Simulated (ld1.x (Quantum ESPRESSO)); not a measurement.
# Pseudopotential generation for Mg: RRKJ, LDA (PW92), part 2 of 2

Do these settings give a usable potential? It is generated, then checked for transferability, scattering, ghosts and hardness.

ld1.x (Quantum ESPRESSO) 7.5; LDA (PW92), scalar-relativistic. Earlier steps stand in the parts before.

## (3) Testing the new file in other configurations

Input file Mg.test.in:

```
 &input
   title='Mg', zed=12., rel=1, dft='PW', iswitch=2,
   config='[Ne] 3s2 3p0 3d-2'
 /
 &test
   file_pseudo='Mg.UPF', nconf=10,
   configts(1)='2s2 2p6 3s2 3p0',
   configts(2)='2s2 2p6 3s1 3p0',
   configts(3)='2s2 2p6 3s0 3p0',
   configts(4)='2s2 2p6 3s1.5 3p0',
   configts(5)='2s2 2p6 3s1 3p1',
   configts(6)='2s1 2p6 3s2 3p0',
   configts(7)='2s2 2p6 3s0 3p1',
   configts(8)='2s2 2p5 3s2 3p0',
   configts(9)='2s2 2p6 3s1 3p0', lsdts(9)=1,
   configts(10)='2s2 2p6 3s1.5 3p0', lsdts(10)=1
 /
```

Started as:

```bash
ld1.x < Mg.test.in > Mg.test.out
```

Mg.test.out, the pseudopotential blocks:

```text
     ---------------------- Testing the pseudopotential ----------------------

     Mg
     scalar relativistic calculation

     atomic number is 12.00   valence charge is 10.00
     dft =PW   lsd =0 sic =0 latt =0  beta=0.20 tr2=1.0E-14
     mesh =1129 r(mesh) = 100.99726 xmin = -7.00 dx = 0.01250

     n l     nl             e AE (Ry)        e PS (Ry)    De AE-PS (Ry)
     1 0     2S   1( 2.00)       -5.82821       -5.82827        0.00005
     2 1     2P   1( 6.00)       -3.43430       -3.43431        0.00001
     2 0     3S   1( 2.00)       -0.35146       -0.35128       -0.00018
     3 1     3P   1( 0.00)       -0.10098       -0.09994       -0.00104

     eps = 1.9E-15  iter = 17

     Etot =    -398.912282 Ry,    -199.456141 Ha,   -5427.478089 eV
     Etotps =  -124.152542 Ry,     -62.076271 Ha,   -1689.181382 eV

     Ekin =      88.384120 Ry,      44.192060 Ha,    1202.527210 eV
     Encl =    -285.705733 Ry,    -142.852867 Ha,   -3887.224531 eV
     Ehrt =      96.302993 Ry,      48.151497 Ha,    1310.268976 eV
     Ecxc =     -16.199317 Ry,      -8.099658 Ha,    -220.402931 eV
     Epseu=      -6.934605 Ry,      -3.467302 Ha,     -94.350106 eV

     ---------------------- End of pseudopotential test ----------------------

     ---------------------- Testing the pseudopotential ----------------------

     Mg
     scalar relativistic calculation

     atomic number is 12.00   valence charge is 10.00
     dft =PW   lsd =0 sic =0 latt =0  beta=0.20 tr2=1.0E-14
     mesh =1129 r(mesh) = 100.99726 xmin = -7.00 dx = 0.01250

     n l     nl             e AE (Ry)        e PS (Ry)    De AE-PS (Ry)
     1 0     2S   1( 2.00)       -6.49798       -6.49804        0.00006
     2 1     2P   1( 6.00)       -4.10303       -4.10303        0.00001
     2 0     3S   1( 1.00)       -0.84681       -0.84647       -0.00033
     3 1     3P   1( 0.00)       -0.52621       -0.52381       -0.00239

     eps = 4.9E-17  iter = 12

     Etot =    -398.319308 Ry,    -199.159654 Ha,   -5419.410270 eV
     Etotps =  -123.559812 Ry,     -61.779906 Ha,   -1681.116878 eV
     dEtot_ae =       0.592974 Ry
     dEtot_ps =       0.592730 Ry,   Delta E=       0.000244 Ry

     Ekin =      88.137863 Ry,      44.068932 Ha,    1199.176721 eV
     Encl =    -278.928636 Ry,    -139.464318 Ha,   -3795.017428 eV
     Ehrt =      90.098638 Ry,      45.049319 Ha,    1225.854417 eV
     Ecxc =     -15.816175 Ry,      -7.908087 Ha,    -215.190022 eV
     Epseu=      -7.051502 Ry,      -3.525751 Ha,     -95.940566 eV

     ---------------------- End of pseudopotential test ----------------------

     ---------------------- Testing the pseudopotential ----------------------

     Mg
     scalar relativistic calculation

     atomic number is 12.00   valence charge is 10.00
     dft =PW   lsd =0 sic =0 latt =0  beta=0.20 tr2=1.0E-14
     mesh =1129 r(mesh) = 100.99726 xmin = -7.00 dx = 0.01250

     n l     nl             e AE (Ry)        e PS (Ry)    De AE-PS (Ry)
     1 0     2S   1( 2.00)       -7.31005       -7.31027        0.00022
     2 1     2P   1( 6.00)       -4.91253       -4.91277        0.00024
     2 0     3S   1( 0.00)       -1.31745       -1.31688       -0.00058
     3 1     3P   1( 0.00)       -0.92631       -0.92147       -0.00484

     eps = 7.9E-16  iter = 17

     Etot =    -397.213642 Ry,    -198.606821 Ha,   -5404.366921 eV
     Etotps =  -122.454554 Ry,     -61.227277 Ha,   -1666.079081 eV
     dEtot_ae =       1.698640 Ry
     dEtot_ps =       1.697988 Ry,   Delta E=       0.000652 Ry

     Ekin =      87.692837 Ry,      43.846418 Ha,    1193.121824 eV
     Encl =    -270.662453 Ry,    -135.331227 Ha,   -3682.550277 eV
     Ehrt =      83.241607 Ry,      41.620803 Ha,    1132.559754 eV
     Ecxc =     -15.435390 Ry,      -7.717695 Ha,    -210.009185 eV
     Epseu=      -7.291154 Ry,      -3.645577 Ha,     -99.201197 eV

     ---------------------- End of pseudopotential test ----------------------

     ---------------------- Testing the pseudopotential ----------------------

     Mg
     scalar relativistic calculation

     atomic number is 12.00   valence charge is 10.00
     dft =PW   lsd =0 sic =0 latt =0  beta=0.20 tr2=1.0E-14
     mesh =1129 r(mesh) = 100.99726 xmin = -7.00 dx = 0.01250

     n l     nl             e AE (Ry)        e PS (Ry)    De AE-PS (Ry)
     1 0     2S   1( 2.00)       -6.14285       -6.14289        0.00004
     2 1     2P   1( 6.00)       -3.74853       -3.74852       -0.00001
     2 0     3S   1( 1.50)       -0.58989       -0.58964       -0.00025
     3 1     3P   1( 0.00)       -0.30214       -0.30047       -0.00167

     eps = 7.4E-15  iter = 14

     Etot =    -398.677880 Ry,    -199.338940 Ha,   -5424.288895 eV
     Etotps =  -123.918245 Ry,     -61.959122 Ha,   -1685.993608 eV
     dEtot_ae =       0.234401 Ry
     dEtot_ps =       0.234297 Ry,   Delta E=       0.000104 Ry

     Ekin =      88.288268 Ry,      44.144134 Ha,    1201.223077 eV
     Encl =    -282.528563 Ry,    -141.264281 Ha,   -3843.996921 eV
     Ehrt =      93.316375 Ry,      46.658187 Ha,    1269.633956 eV
     Ecxc =     -16.014178 Ry,      -8.007089 Ha,    -217.883987 eV
     Epseu=      -6.980147 Ry,      -3.490073 Ha,     -94.969733 eV

     ---------------------- End of pseudopotential test ----------------------

     ---------------------- Testing the pseudopotential ----------------------

     Mg
     scalar relativistic calculation

     atomic number is 12.00   valence charge is 10.00
     dft =PW   lsd =0 sic =0 latt =0  beta=0.20 tr2=1.0E-14
     mesh =1129 r(mesh) = 100.99726 xmin = -7.00 dx = 0.01250

     n l     nl             e AE (Ry)        e PS (Ry)    De AE-PS (Ry)
     1 0     2S   1( 2.00)       -5.97997       -5.98280        0.00283
     2 1     2P   1( 6.00)       -3.58486       -3.58801        0.00315
     2 0     3S   1( 1.00)       -0.42373       -0.42453        0.00080
     3 1     3P   1( 1.00)       -0.15627       -0.15570       -0.00057

     eps = 9.9E-15  iter = 17

     Etot =    -398.653474 Ry,    -199.326737 Ha,   -5423.956829 eV
     Etotps =  -123.892628 Ry,     -61.946314 Ha,   -1685.645080 eV
     dEtot_ae =       0.258808 Ry
     dEtot_ps =       0.259913 Ry,   Delta E=      -0.001106 Ry

     Ekin =      88.564875 Ry,      44.282437 Ha,    1204.986510 eV
     Encl =    -284.136638 Ry,    -142.068319 Ha,   -3865.875908 eV
     Ehrt =      94.902347 Ry,      47.451174 Ha,    1291.212212 eV
     Ecxc =     -16.095494 Ry,      -8.047747 Ha,    -218.990349 eV
     Epseu=      -7.127718 Ry,      -3.563859 Ha,     -96.977544 eV

     ---------------------- End of pseudopotential test ----------------------

     ---------------------- Testing the pseudopotential ----------------------

     Mg
     scalar relativistic calculation

     atomic number is 12.00   valence charge is 10.00
     dft =PW   lsd =0 sic =0 latt =0  beta=0.20 tr2=1.0E-14
     mesh =1129 r(mesh) = 100.99726 xmin = -7.00 dx = 0.01250

     n l     nl             e AE (Ry)        e PS (Ry)    De AE-PS (Ry)
     1 0     2S   1( 1.00)       -7.57872       -7.58990        0.01117  !
     2 1     2P   1( 6.00)       -5.19898       -5.20301        0.00403
     2 0     3S   1( 2.00)       -1.05028       -1.05026       -0.00002
     3 1     3P   1( 0.00)       -0.66596       -0.65999       -0.00597  !

     eps = 2.3E-15  iter = 21

     Etot =    -392.229789 Ry,    -196.114894 Ha,   -5336.558136 eV
     Etotps =  -117.464408 Ry,     -58.732204 Ha,   -1598.184694 eV
     dEtot_ae =       6.682493 Ry
     dEtot_ps =       6.688133 Ry,   Delta E=      -0.005640 Ry

     Ekin =      90.146570 Ry,      45.073285 Ha,    1226.506563 eV
     Encl =    -264.227750 Ry,    -132.113875 Ha,   -3595.001685 eV
     Ehrt =      81.144750 Ry,      40.572375 Ha,    1104.030573 eV
     Ecxc =     -14.538915 Ry,      -7.269458 Ha,    -197.812017 eV
     Epseu=      -9.989063 Ry,      -4.994532 Ha,    -135.908129 eV

     ---------------------- End of pseudopotential test ----------------------

     ---------------------- Testing the pseudopotential ----------------------

     Mg
     scalar relativistic calculation

     atomic number is 12.00   valence charge is 10.00
     dft =PW   lsd =0 sic =0 latt =0  beta=0.20 tr2=1.0E-14
     mesh =1129 r(mesh) = 100.99726 xmin = -7.00 dx = 0.01250

     n l     nl             e AE (Ry)        e PS (Ry)    De AE-PS (Ry)
     1 0     2S   1( 2.00)       -6.62975       -6.63403        0.00427
     2 1     2P   1( 6.00)       -4.23305       -4.23789        0.00484
     2 0     3S   1( 0.00)       -0.90395       -0.90489        0.00094
     3 1     3P   1( 1.00)       -0.57865       -0.57719       -0.00146

     eps = 4.5E-16  iter = 12

     Etot =    -397.996649 Ry,    -198.998324 Ha,   -5415.020267 eV
     Etotps =  -123.234935 Ry,     -61.617467 Ha,   -1676.696703 eV
     dEtot_ae =       0.915633 Ry
     dEtot_ps =       0.917607 Ry,   Delta E=      -0.001974 Ry

     Ekin =      88.459370 Ry,      44.229685 Ha,    1203.551044 eV
     Encl =    -277.552283 Ry,    -138.776141 Ha,   -3776.291183 eV
     Ehrt =      88.936330 Ry,      44.468165 Ha,    1210.040418 eV
     Ecxc =     -15.732603 Ry,      -7.866301 Ha,    -214.052963 eV
     Epseu=      -7.345750 Ry,      -3.672875 Ha,     -99.944019 eV

     ---------------------- End of pseudopotential test ----------------------

     ---------------------- Testing the pseudopotential ----------------------

     Mg
     scalar relativistic calculation

     atomic number is 12.00   valence charge is 10.00
     dft =PW   lsd =0 sic =0 latt =0  beta=0.20 tr2=1.0E-14
     mesh =1129 r(mesh) = 100.99726 xmin = -7.00 dx = 0.01250

     n l     nl             e AE (Ry)        e PS (Ry)    De AE-PS (Ry)
     1 0     2S   1( 2.00)       -7.60542       -7.60543        0.00001
     2 1     2P   1( 5.00)       -5.24272       -5.22133       -0.02139  !
     2 0     3S   1( 2.00)       -1.05038       -1.04999       -0.00039
     3 1     3P   1( 0.00)       -0.66726       -0.66011       -0.00715  !

     eps = 7.6E-15  iter = 16

     Etot =    -394.601147 Ry,    -197.300574 Ha,   -5368.822115 eV
     Etotps =  -119.849908 Ry,     -59.924954 Ha,   -1630.641073 eV
     dEtot_ae =       4.311135 Ry
     dEtot_ps =       4.302633 Ry,   Delta E=       0.008501 Ry

     Ekin =      82.243780 Ry,      41.121890 Ha,    1118.983636 eV
     Encl =    -263.313356 Ry,    -131.656678 Ha,   -3582.560721 eV
     Ehrt =      81.014965 Ry,      40.507483 Ha,    1102.264757 eV
     Ecxc =     -14.519979 Ry,      -7.259989 Ha,    -197.554374 eV
     Epseu=      -5.275319 Ry,      -2.637660 Ha,     -71.774372 eV

     ---------------------- End of pseudopotential test ----------------------

     ---------------------- Testing the pseudopotential ----------------------

     Mg
     scalar relativistic calculation

     atomic number is 12.00   valence charge is 10.00
     dft =PW   lsd =1 sic =0 latt =0  beta=0.20 tr2=1.0E-14
     mesh =1129 r(mesh) = 100.99726 xmin = -7.00 dx = 0.01250

     n l     nl             e AE (Ry)        e PS (Ry)    De AE-PS (Ry)
     1 0     2S   1( 1.00)       -6.49591       -6.49599        0.00008
     2 1     2P   1( 3.00)       -4.10162       -4.10197        0.00035
     2 0     3S   1( 1.00)       -0.88199       -0.88165       -0.00034
     3 1     3P   1( 0.00)       -0.55465       -0.55217       -0.00247
     1 0     2S   2( 1.00)       -6.48619       -6.48620        0.00001
     2 1     2P   2( 3.00)       -4.09025       -4.08994       -0.00031
     2 0     3S   2( 0.00)       -0.77368       -0.77335       -0.00034
     3 1     3P   2( 0.00)       -0.46301       -0.46075       -0.00226

     eps = 4.5E-15  iter = 14

     Etot =    -398.343591 Ry,    -199.171796 Ha,   -5419.740660 eV
     Etotps =  -123.584093 Ry,     -61.792047 Ha,   -1681.447246 eV
     dEtot_ae =       0.568691 Ry
     dEtot_ps =       0.568449 Ry,   Delta E=       0.000242 Ry

     Ekin =      88.161179 Ry,      44.080589 Ha,    1199.493942 eV
     Encl =    -279.006520 Ry,    -139.503260 Ha,   -3796.077084 eV
     Ehrt =      90.157195 Ry,      45.078598 Ha,    1226.651133 eV
     Ecxc =     -15.846415 Ry,      -7.923207 Ha,    -215.601459 eV
     Epseu=      -7.049533 Ry,      -3.524766 Ha,     -95.913778 eV

     ---------------------- End of pseudopotential test ----------------------

     ---------------------- Testing the pseudopotential ----------------------

     Mg
     scalar relativistic calculation

     atomic number is 12.00   valence charge is 10.00
     dft =PW   lsd =1 sic =0 latt =0  beta=0.20 tr2=1.0E-14
     mesh =1129 r(mesh) = 100.99726 xmin = -7.00 dx = 0.01250

     n l     nl             e AE (Ry)        e PS (Ry)    De AE-PS (Ry)
     1 0     2S   1( 1.00)       -6.14353       -6.14358        0.00006
     2 1     2P   1( 3.00)       -3.74951       -3.74966        0.00014
     2 0     3S   1( 1.00)       -0.60621       -0.60596       -0.00026
     3 1     3P   1( 0.00)       -0.31451       -0.31279       -0.00172
     1 0     2S   2( 1.00)       -6.13927       -6.13929        0.00002
     2 1     2P   2( 3.00)       -3.74460       -3.74444       -0.00015
     2 0     3S   2( 0.50)       -0.56948       -0.56922       -0.00025
     3 1     3P   2( 0.00)       -0.28670       -0.28509       -0.00160

     eps = 9.7E-16  iter = 15

     Etot =    -398.682442 Ry,    -199.341221 Ha,   -5424.350963 eV
     Etotps =  -123.922804 Ry,     -61.961402 Ha,   -1686.055648 eV
     dEtot_ae =       0.229840 Ry
     dEtot_ps =       0.229737 Ry,   Delta E=       0.000102 Ry

     Ekin =      88.292219 Ry,      44.146109 Ha,    1201.276831 eV
     Encl =    -282.544455 Ry,    -141.272227 Ha,   -3844.213148 eV
     Ehrt =      93.329000 Ry,      46.664500 Ha,    1269.805739 eV
     Ecxc =     -16.019985 Ry,      -8.009992 Ha,    -217.962995 eV
     Epseu=      -6.979584 Ry,      -3.489792 Ha,     -94.962075 eV

     ---------------------- End of pseudopotential test ----------------------
```

The tests as a table, with energies relative to 2s2 2p6 3s2 3p0. Spin-polarised rows fill open shells by Hund's rule and count from the unpolarised reference.

| valence configuration | charge | ΔE all-electron (eV) | error AE − PS (meV) |
| --- | --- | --- | --- |
| 2s2 2p6 3s1 3p0 | +1 | 8.068 | +3.3 |
| 2s2 2p6 3s0 3p0 | +2 | 23.111 | +8.9 |
| 2s2 2p6 3s1.5 3p0 | +0.5 | 3.189 | +1.4 |
| 2s2 2p6 3s1 3p1 | 0 | 3.521 | -15 |
| 2s1 2p6 3s2 3p0 | +1 | 90.920 | -77 |
| 2s2 2p6 3s0 3p1 | +1 | 12.458 | -27 |
| 2s2 2p5 3s2 3p0 | +1 | 58.656 | +116 |
| 2s2 2p6 3s1 3p0 (spin-polarised) | +1 | 7.737 | +3.3 |
| 2s2 2p6 3s1.5 3p0 (spin-polarised) | +0.5 | 3.127 | +1.4 |

## (4) Does it scatter like the atom?

Taken from the files of the generation run. The phase is arctan(r·u′/u) with u = r·R, unwrapped, with energies in Ry. A pole is an energy at which the radial function vanishes at the test radius. The pseudo phase is shifted by a multiple of π to meet the all-electron one at the reference energy. Levels narrower than the energy grid can be missing from the poles. The last column is the largest difference on the grid between −1 and +1 Ry.

| channel | radius (bohr) | reference (Ry) | poles AE | poles PS | window around the reference with phases within 0.05 rad (Ry) | largest difference near zero (rad) |
| --- | --- | --- | --- | --- | --- | --- |
| s | 1.10 | -5.83 | -3.55 | -3.54 | the whole range | 0.000 |
| p | 1.10 | -3.43 | -1.50 | -1.47 | the whole range | 0.009 |
| d | 1.10 | -0.05 | none | none | the whole range | 0.000 |

Phases (rad) along the scan:

| E (Ry) | p AE | p PS | d AE | d PS |
| --- | --- | --- | --- | --- |
| -8.00 | 1.137 | 1.139 | 1.290 | 1.290 |
| -7.52 | 1.105 | 1.107 | 1.284 | 1.284 |
| -7.04 | 1.062 | 1.065 | 1.277 | 1.277 |
| -6.56 | 1.006 | 1.009 | 1.270 | 1.270 |
| -6.08 | 0.926 | 0.930 | 1.262 | 1.262 |
| -5.60 | 0.807 | 0.811 | 1.254 | 1.254 |
| -5.12 | 0.610 | 0.615 | 1.245 | 1.245 |
| -4.64 | 0.267 | 0.272 | 1.236 | 1.236 |
| -4.16 | -0.272 | -0.269 | 1.225 | 1.225 |
| -3.68 | -0.804 | -0.804 | 1.214 | 1.214 |
| -3.20 | -1.141 | -1.140 | 1.202 | 1.202 |
| -2.72 | -1.334 | -1.333 | 1.188 | 1.188 |
| -2.24 | -1.454 | -1.453 | 1.173 | 1.173 |
| -1.76 | -1.536 | -1.534 | 1.157 | 1.157 |
| -1.28 | -1.596 | -1.592 | 1.138 | 1.138 |
| -0.80 | -1.643 | -1.638 | 1.117 | 1.117 |
| -0.32 | -1.681 | -1.676 | 1.094 | 1.094 |
| 0.16 | -1.715 | -1.708 | 1.067 | 1.067 |
| 0.64 | -1.745 | -1.737 | 1.036 | 1.036 |
| 1.12 | -1.773 | -1.764 | 1.000 | 1.000 |
| 1.60 | -1.800 | -1.789 | 0.958 | 0.958 |
| 2.08 | -1.826 | -1.813 | 0.909 | 0.909 |
| 2.56 | -1.853 | -1.838 | 0.849 | 0.849 |
| 3.04 | -1.881 | -1.863 | 0.776 | 0.776 |
| 3.52 | -1.911 | -1.889 | 0.687 | 0.687 |
| 4.00 | -1.943 | -1.916 | 0.577 | 0.577 |
| 4.48 | -1.979 | -1.945 | 0.440 | 0.441 |
| 4.96 | -2.019 | -1.978 | 0.275 | 0.276 |

## (5) Plane-wave convergence, by spherical Bessel functions

This step uses the generator's waves and projectors in a separate script. Basis: spherical Bessel functions vanishing at 20 bohr, q² up to the cutoff; potential fixed at the reference.

All-electron valence levels (Ry): 2s -5.8282, 3s -0.3515, 2p -3.4343, 3p -0.1010. The lowest levels of each channel (Ry) by cutoff; the last column sums, over occupied levels, occupation times the distance from the level at 400 Ry. A positive value at high cutoff is not a bound level.

| cutoff (Ry) | s #1 | s #2 | p #1 | p #2 | d #1 | f #1 | Σ f·Δε (mRy) |
| --- | --- | --- | --- | --- | --- | --- | --- |
| 8 | -3.8536 | -0.2319 | -0.5008 | 0.0057 | 0.0549 | 0.1094 | 21789.0 |
| 25 | -4.3620 | -0.2725 | -1.3625 | -0.0375 | 0.0549 | 0.1094 | 15521.1 |
| 50 | -4.6027 | -0.2846 | -2.4984 | -0.0750 | 0.0549 | 0.1094 | 8200.1 |
| 100 | -5.2900 | -0.3218 | -3.3950 | -0.0989 | 0.0549 | 0.1094 | 1371.4 |
| 180 | -5.7663 | -0.3478 | -3.4341 | -0.0999 | 0.0549 | 0.1094 | 132.4 |
| 260 | -5.8260 | -0.3511 | -3.4343 | -0.0999 | 0.0549 | 0.1094 | 4.9 |
| 300 | -5.8281 | -0.3513 | -3.4343 | -0.0999 | 0.0549 | 0.1094 | 0.4 |
| 400 | -5.8282 | -0.3513 | -3.4343 | -0.0999 | 0.0549 | 0.1094 | 0.0 |

The sum stays within 10 mRy from 260 Ry and within 1 mRy from 300 Ry. The sum leaves out empty levels, which can need more. Ghost test: no level below the all-electron spectrum of its channel (s, p, d, f tested).

## (6) Results

This closing draws on all 2 parts.

```
                                                quantity                          value
               cutoffs for 10 and 1 mRy, occupied levels              260 Ry and 300 Ry
                                            bound ghosts                     none found
         largest test error (AE − PS), unpolarised tests  +116 meV, for 2s2 2p5 3s2 3p0
largest phase difference near zero energy, channels read                      0.009 rad
```

What this shows: By total energies transferability is fair for so large an energy: the largest error is 116 meV on 58.7 eV, for 2s2 2p5 3s2 3p0. That test lies far up in energy; among those under 40 eV, nearer to bonding, the largest error is 27 meV. By its cutoff, 260 Ry for the looser tolerance, it is very hard. The slowest occupied level is 2s: taken alone it needs 300 Ry to come within 1 mRy, against 230 Ry for 3s. The Bessel-basis test finds no level below the valence levels. Near zero energy the phases of the channels with partial waves agree within 0.009 rad.

Cost: the calculation behind this took 1.6 s of wall time on one thread of Intel Xeon 6975P-C. The machine was shared with other jobs, which can slow a run.
